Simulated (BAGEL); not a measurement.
**One shape, several levels: C2H6BN (SMILES CC1BN1)**

We compute a comparison of 3 runs (B3LYP/6-31G*, PBE0/6-31G*, RI-MP2/6-31G*) of C2H6BN. 

The calculation is run with BAGEL 1.2.2.

1 further run of the same task is left out (set aside as unsound or not needed).

### Step 1. The system as given

C2H6BN: 10 atoms, total charge 0, spin state singlet. SMILES: `CC1BN1`. The coordinates come from a PBE0-D4/def2-TZVP relaxation.

Bond lengths: C1–C2 1.507 Å, C2–B3 1.564 Å, C2–N4 1.468 Å, B3–N4 1.343 Å, C1–H5 1.096 Å, C1–H6 1.094 Å, C1–H7 1.093 Å, C2–H8 1.092 Å, B3–H9 1.184 Å, N4–H10 1.003 Å. Some angles: C1–C2–B3 123.9°, C1–C2–N4 118.5°, B3–C2–N4 52.5°, C2–B3–N4 60.1°, C2–N4–B3 67.4°, C1–C2–H8 113.5°, B3–C2–H8 119.4°, N4–C2–H8 114.5°, C2–C1–H5 112.0°, C2–C1–H6 110.3°.

### Step 2. The energy at B3LYP/6-31G(d) (density fitting with qzvpp-jkfit, spherical functions) (run 1)

job.json

```json
{ "bagel" : [

{
  "title" : "molecule",
  "basis" : "6-31gs.json",
  "df_basis" : "qzvpp-jkfit",
  "angstrom" : true,
  "geometry" : [
    { "atom" : "C", "xyz" : [      -0.871700,       0.715400,      -0.584800 ] },
    { "atom" : "C", "xyz" : [      -0.193900,      -0.495100,       0.002500 ] },
    { "atom" : "B", "xyz" : [       0.728800,      -0.451600,       1.264200 ] },
    { "atom" : "N", "xyz" : [       1.273100,      -0.527900,       0.038400 ] },
    { "atom" : "H", "xyz" : [      -0.847600,       0.709100,      -1.680400 ] },
    { "atom" : "H", "xyz" : [      -1.921700,       0.746400,      -0.281000 ] },
    { "atom" : "H", "xyz" : [      -0.397800,       1.639500,      -0.244000 ] },
    { "atom" : "H", "xyz" : [      -0.661100,      -1.438800,      -0.287800 ] },
    { "atom" : "H", "xyz" : [       0.968600,      -0.379500,       2.421400 ] },
    { "atom" : "H", "xyz" : [       2.006400,      -0.568700,      -0.645400 ] }
  ]
},

{ "title" : "ks", "xc_func" : "b3lyp" },

{ "title" : "print", "file" : "orbitals.molden", "orbitals" : true }

]}
```

The basis set 6-31G* is read from a file made from the Basis Set Exchange's data (not shown).

On the command line:

```bash
$ BAGEL_NUM_THREADS=1 BAGEL job.json > job.out
```

Output:

```text
* using 1 threads per process

  ===============================================================
  ===============================================================

  *** Geometry ***

  { "atom" : "C", "xyz" : [     -1.647274,      1.351910,     -1.105112 ] },
  { "atom" : "C", "xyz" : [     -0.366418,     -0.935603,      0.004724 ] },
  { "atom" : "B", "xyz" : [      1.377232,     -0.853400,      2.388992 ] },
[... 6 lines of this table left out ...]
  { "atom" : "H", "xyz" : [      3.791546,     -1.074687,     -1.219629 ] },

  Number of auxiliary basis functions:      410

  Since a DF basis is specified, we compute 2- and 3-index integrals:
    o Being stored without compression. Storage requirement is 0.015 GB

  Number of basis functions:       68
  Number of electrons      :       30

    * METHOD: MOLECULE                             0.16

  *** Kohn-Sham DFT ***

    * Removing 19592 points whose weight is below 1.00e-10
    * Grid points: 129468

  === Nuclear Repulsion ===
   108.6475929836

       - DIIS with orbital gradients will be used.

  === KS iteration (b3lyp / 6-31gs.json) ===
      0       -130.21258639          0.16566573           0.28
      1       -127.98264028          0.12410551           0.28
      2       -122.16400610          0.20193363           0.28
[... 20 lines of this table left out ...]
     23       -159.39459733          0.00000000           0.28
    * SCF iteration converged.

    * Permanent dipole moment:
           (   -0.251302,     0.021352,     0.393082) a.u.

    * METHOD: KS                                   7.33

    * METHOD: PRINT                                0.01

  ===============================================================
```

Wall time 7.8 s (1 thread of Arm Neoverse V1, shared host); peak memory 0.4 GiB.

### Step 3. The energy at PBE0/6-31G(d) (density fitting with qzvpp-jkfit, spherical functions) (run 2)

calc.json

```json
{ "bagel": [

{
  "title": "molecule",
  "basis": "6-31gs.json",
  "df_basis": "qzvpp-jkfit",
  "angstrom": true,
  "geometry": [
    { "atom": "C", "xyz": [      -0.871700,       0.715400,      -0.584800 ] },
    { "atom": "C", "xyz": [      -0.193900,      -0.495100,       0.002500 ] },
    { "atom": "B", "xyz": [       0.728800,      -0.451600,       1.264200 ] },
    { "atom": "N", "xyz": [       1.273100,      -0.527900,       0.038400 ] },
    { "atom": "H", "xyz": [      -0.847600,       0.709100,      -1.680400 ] },
    { "atom": "H", "xyz": [      -1.921700,       0.746400,      -0.281000 ] },
    { "atom": "H", "xyz": [      -0.397800,       1.639500,      -0.244000 ] },
    { "atom": "H", "xyz": [      -0.661100,      -1.438800,      -0.287800 ] },
    { "atom": "H", "xyz": [       0.968600,      -0.379500,       2.421400 ] },
    { "atom": "H", "xyz": [       2.006400,      -0.568700,      -0.645400 ] }
  ]
},

{
  "title": "ks",
  "xc_func": "pbe0"
},

{
  "title": "print",
  "file": "orbitals.molden",
  "orbitals": true
}

]}
```

The basis set 6-31G* is read from a file made from the Basis Set Exchange's data (not shown).

On the command line:

```bash
$ BAGEL_NUM_THREADS=1 BAGEL calc.json > calc.out
```

Output:

```text
* using 1 threads per process

  ===============================================================
  ===============================================================

  *** Geometry ***

  { "atom" : "C", "xyz" : [     -1.647274,      1.351910,     -1.105112 ] },
  { "atom" : "C", "xyz" : [     -0.366418,     -0.935603,      0.004724 ] },
  { "atom" : "B", "xyz" : [      1.377232,     -0.853400,      2.388992 ] },
[... 6 lines of this table left out ...]
  { "atom" : "H", "xyz" : [      3.791546,     -1.074687,     -1.219629 ] },

  Number of auxiliary basis functions:      410

  Since a DF basis is specified, we compute 2- and 3-index integrals:
    o Being stored without compression. Storage requirement is 0.015 GB

  Number of basis functions:       68
  Number of electrons      :       30

    * METHOD: MOLECULE                             0.16

  *** Kohn-Sham DFT ***

    * Removing 19592 points whose weight is below 1.00e-10
    * Grid points: 129468

  === Nuclear Repulsion ===
   108.6475929836

       - DIIS with orbital gradients will be used.

  === KS iteration (pbe0 / 6-31gs.json) ===
      0       -130.01157091          0.16515470           0.27
      1       -127.86309895          0.12184721           0.26
      2       -122.65381965          0.20233518           0.26
[... 22 lines of this table left out ...]
     25       -159.19190777          0.00000001           0.26
    * SCF iteration converged.

    * Permanent dipole moment:
           (   -0.253178,     0.017714,     0.402440) a.u.

    * METHOD: KS                                   7.54

    * METHOD: PRINT                                0.01

  ===============================================================
```

It took 8.1 s on 1 thread of Arm Neoverse V1, shared host; peak memory 0.4 GiB.

### Step 4. The energy at RI-MP2/6-31G(d) (density fitting with qzvpp-jkfit, spherical functions) (run 3)

input.json

```json
{ "bagel" : [

{
  "title" : "molecule",
  "basis" : "6-31gs.json",
  "df_basis" : "qzvpp-jkfit",
  "angstrom" : true,
  "geometry" : [
    { "atom" : "C", "xyz" : [      -0.871700,       0.715400,      -0.584800 ] },
    { "atom" : "C", "xyz" : [      -0.193900,      -0.495100,       0.002500 ] },
    { "atom" : "B", "xyz" : [       0.728800,      -0.451600,       1.264200 ] },
    { "atom" : "N", "xyz" : [       1.273100,      -0.527900,       0.038400 ] },
    { "atom" : "H", "xyz" : [      -0.847600,       0.709100,      -1.680400 ] },
    { "atom" : "H", "xyz" : [      -1.921700,       0.746400,      -0.281000 ] },
    { "atom" : "H", "xyz" : [      -0.397800,       1.639500,      -0.244000 ] },
    { "atom" : "H", "xyz" : [      -0.661100,      -1.438800,      -0.287800 ] },
    { "atom" : "H", "xyz" : [       0.968600,      -0.379500,       2.421400 ] },
    { "atom" : "H", "xyz" : [       2.006400,      -0.568700,      -0.645400 ] }
  ]
},

{
  "title" : "hf"
},

{
  "title" : "mp2",
  "ncore" : 4
}

]}
```

The basis set 6-31G* is read from a file made from the Basis Set Exchange's data (not shown).

On the command line:

```bash
$ BAGEL_NUM_THREADS=1 BAGEL input.json > input.out
```

Output:

```text
* using 1 threads per process

  ===============================================================
  ===============================================================

  *** Geometry ***

  { "atom" : "C", "xyz" : [     -1.647274,      1.351910,     -1.105112 ] },
  { "atom" : "C", "xyz" : [     -0.366418,     -0.935603,      0.004724 ] },
  { "atom" : "B", "xyz" : [      1.377232,     -0.853400,      2.388992 ] },
[... 6 lines of this table left out ...]
  { "atom" : "H", "xyz" : [      3.791546,     -1.074687,     -1.219629 ] },

[... 23 lines left out ...]
    * SCF iteration converged.
[... 1 line left out ...]
    * Permanent dipole moment:
[... 2 lines left out ...]
    * METHOD: HF                                   0.47

  *** RHF ***

  === Nuclear Repulsion ===
   108.6475929836

      * DIIS with orbital gradients will be used.

  === RHF iteration (6-31gs.json) ===
      0       -158.32336889          0.00000000           0.03
    * SCF iteration converged.

    * Permanent dipole moment:
           (   -0.214407,     0.022011,     0.279885) a.u.

  === DF-MP2 calculation ===

    * freezing 4 orbitals
    * 3-index integral transformation done
    * assembly done

      MP2 correlation energy:   -0.4957294077      0.02

      MP2 total energy:       -158.8190983008

    * METHOD: MP2                                  0.09

  ===============================================================
```

Wall time 0.88 s (1 thread of Arm Neoverse V1, shared host); peak memory 0.084 GiB.

### Step 5. Overview of the runs

| run | level | frozen core orbitals | energy (Eh) | dipole moment (D) | HOMO energy (eV) | LUMO energy (eV) | wall time |
| --- | --- | --- | --- | --- | --- | --- | --- |
| 1 | B3LYP/6-31G* (density fitting with qzvpp-jkfit, spherical functions) | – | -159.394597 | 1.19 | -7.03 | 0.63 | 7.8 s |
| 2 | PBE0/6-31G* (density fitting with qzvpp-jkfit, spherical functions) | – | -159.191908 | 1.21 | -7.28 | 0.82 | 8.1 s |
| 3 | RI-MP2/6-31G* (density fitting with qzvpp-jkfit, spherical functions) | 4 | -158.819098 | – | – | – | 0.88 s |

### Step 6. Outcome

| quantity | value |
| --- | --- |
| run 3: total energy | -158.81910 Eh |
| run 3: correlation energy (4 core orbitals frozen) | -495.7 mEh |

Totals of different functionals can't be ranked against each other. All runs together took 17 s, the longest 8.1 s.
